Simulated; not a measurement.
# MoW4: one candidate of a structure search

Where does this trial cell of MoW4 go when cell and atoms are let free?

Program: an electronic-structure code. Level of theory: DFT PBE, scalar-relativistic, plane waves, PAW. These are calculated values, not measurements.

### Step 1. Starting point

The structure is trigonal, space group R-3m (No. 166). The conventional cell has a = 2.912 Å, b = 2.912 Å, c = 35.665 Å, α = 90.00°, β = 90.00°, γ = 120.00°. Mo (site symmetry -3m) has 6 Mo at 2.91 Å and 6 W at 2.91 Å as nearest neighbours. W (site symmetry 3m) is surrounded by 12 W at 2.91 Å. W (site symmetry 3m) has 9 W at 2.91 Å and 3 Mo at 2.91 Å as nearest neighbours.

As a file:

```cif
data_structure
_symmetry_space_group_name_H-M 'P 1'
_symmetry_Int_Tables_number 1
_cell_length_a 12.0065
_cell_length_b 12.0065
_cell_length_c 12.0065
_cell_angle_alpha 13.931
_cell_angle_beta 13.931
_cell_angle_gamma 13.931
_cell_volume 87.30
loop_
_atom_site_label
_atom_site_type_symbol
_atom_site_fract_x
_atom_site_fract_y
_atom_site_fract_z
_atom_site_occupancy
Mo1 Mo 0.00000 0.00000 0.00000 1
W1 W 0.20000 0.20000 0.20000 1
W2 W 0.80000 0.80000 0.80000 1
W3 W 0.40000 0.40000 0.40000 1
W4 W 0.60000 0.60000 0.60000 1
```


### Step 2. Probe: one point on a coarse mesh

The input, input.yaml:

```yaml
crystal:
  lattice:
    - [1.45600193, 0.84062311, 11.88820598]
    - [-1.45600193, 0.84062311, 11.88820598]
    - [0.0, -1.68124621, 11.88820598]
  atoms:
    - { symbol: Mo, position: [0.0, 0.0, 0.0] }
    - { symbol: W, position: [0.2, 0.2, 0.2] }
    - { symbol: W, position: [0.8, 0.8, 0.8] }
    - { symbol: W, position: [0.4, 0.4, 0.4] }
    - { symbol: W, position: [0.6, 0.6, 0.6] }
basis:
  ecutwfc: 420
kpoints:
  mp_grid: { grid: [6, 6, 6] }
hamiltonian:
  xc: pbe
scf:
  occupations: { method: gaussian, width: 0.1 }
  lower_state_search: "off"
output:
  forces: true
  stress: true
  eigenvalues: true
```

Launch:

```
$ dft run input.yaml --threads 1 --pin off --max-ram 2560MiB --backend cpu --events-out ev --progress --plain --runs-dir out
```

Standard output (excerpt; [...] marks lines left out):

```text
Warning: RAYON_NUM_THREADS=1 ignored (pool sized by the plan → 1); use --threads N
[...]
Pseudopotentials: kind: paw
Pseudopotential: Mo, paw, valence charge 14, recommended cutoff 420 eV (normal), Mo.paw
Pseudopotential: W, paw, valence charge 14, recommended cutoff 420 eV (normal), W.paw
Functional definition: PBE
[...]
Crystal: 5 atoms, lattice volume = 87.303 Å³
Basis set: ecut = 420 eV, 1683 PW (Γ), FFT grids on a1−a3, a2−a3, a3, exchange–correlation on 40×40×162 points (8 copies of the dense FFT grid, shifted against one another)
Bands: 42, of which v1, the nominal top of the filled ones, is band 35 counted from 1 (34 counted from 0)
Symmetry: 12 space group operations
[...]
SCF converged after 7 iterations
Free energy (F): -46492.610275 eV
[...]
E sigma→0 (E₀):  -46492.592093 eV
Entropy (-TS):   -0.036364 eV (-7.273 meV/atom)
Fermi energy:    19.552739 eV
[...]
--- Forces (eV/Å), atoms counted from 1 ---
  atom   1  Mo     0.00000000     0.00000000     0.00000000
  atom   2  W      0.00000000     0.00000000     0.03239417
  atom   3  W      0.00000000    -0.00000000    -0.03239417
  atom   4  W     -0.00000000    -0.00000000    -0.14556333
  atom   5  W      0.00000000     0.00000000     0.14556333
[...]
--- Stress (GPa, compression-positive) ---
      -15.459051       0.000000       0.000000
        0.000000     -15.459051      -0.000000
        0.000000      -0.000000     -16.125967
  P = ⅓ Tr σ = -15.6814 GPa (-156.814 kbar)
--- Band table (eV; the first three rows and the last of 32) ---
[...]
```

It took 7 s on 1 thread of AMD EPYC 7R43 (Zen 3), shared host; peak memory 0.45 GiB.

Read-out: pressure -15.7 GPa, largest force 0.15 eV/Å, gap on this mesh none (metal). A cheap, loose relaxation comes first.

[end of part 1 of 4]
